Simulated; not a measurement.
Task: a polarisability from point charges of CH6AlBO, SMILES OC[BH][AlH2], with the program through its Python package. Give the script and its output. Level of theory (for the species named): MP2, def2-SVPD basis, multiplicity 1.

```xyz
10

O    -1.1154   -1.1616   -1.5885
C    -0.3197   -0.1754   -1.0123
B    -0.2764   -0.4281    0.5400
Al    0.9980    0.7947    1.7480
H    -1.1696   -0.9173   -2.5886
H     0.7067   -0.2452   -1.4396
H    -0.6794    0.8554   -1.1860
H    -0.8157   -1.2966    1.0395
H     0.9984    0.5397    3.3676
H     1.7562    1.9834    1.1228
```

The script, `ch6albo_field.py`:
```python
# -*- coding: utf-8 -*-
"""Response of CH6AlBO to a pair of distant point charges."""

import dft as az
import numpy as np


def main():
    system = (
        az.Crystal.molecule()
        .atom("O", (-1.1154, -1.1616, -1.5885))
        .atom("C", (-0.3197, -0.1754, -1.0123))
        .atom("B", (-0.2764, -0.4281, 0.54))
        .atom("Al", (0.998, 0.7947, 1.748))
        .atom("H", (-1.1696, -0.9173, -2.5886))
        .atom("H", (0.7067, -0.2452, -1.4396))
        .atom("H", (-0.6794, 0.8554, -1.186))
        .atom("H", (-0.8157, -1.2966, 1.0395))
        .atom("H", (0.9984, 0.5397, 3.3676))
        .atom("H", (1.7562, 1.9834, 1.1228))
    )

    calculation = system.calculation().basis(gaussian="def2-SVPD").correlation("MP2").forces()
    # charges +q and -q at -R and +R make a nearly even field 2 k q / R^2 at the centre
    centre = np.mean([site.position_ang for site in system.cartesian_sites], axis=0)
    field = 2 * 14.399645 * 3.0 / 30.0 ** 2


    def dipole(axis, sign):
        arm = 30.0 * np.eye(3)[axis]
        pair = [{"charge": sign * 3.0, "position_ang": (centre - arm).tolist()}, {"charge": -sign * 3.0, "position_ang": (centre + arm).tolist()}]
        deck = calculation.input().set(az.key.basis.gaussian.point_charges, pair)
        return np.array(az.Session.from_dict(deck).plan().execute().report["charge_distribution"]["dipole_moment_e_ang"])


    print(f"field {field:.4f} V/A")
    alpha = np.array([(dipole(axis, 1) - dipole(axis, -1)) / (2 * field) * 14.399645 for axis in range(3)])
    print("polarisability tensor (A^3)")
    print(np.array2string(alpha, precision=3, suppress_small=True))
    print(f"mean {np.trace(alpha) / 3:.3f} A^3 = {np.trace(alpha) / 3 / 0.14818471:.2f} bohr^3")


if __name__ == "__main__":
    main()
```

```console
$ python ch6albo_field.py
field 0.0960 V/A
polarisability tensor (A^3)
[[ 8.272  1.06   0.957]
 [ 1.063  8.487  0.485]
 [ 0.976  0.496 10.773]]
mean 9.177 A^3 = 61.93 bohr^3
```

The geometry is a force-field or estimated start, not a minimum of this method, and the basis set is short of its limit. The field of two point charges is only nearly even. Hardware and time: 73 s on 1 thread of Arm Neoverse N1, on a shared host, peak memory 0.46 GiB.
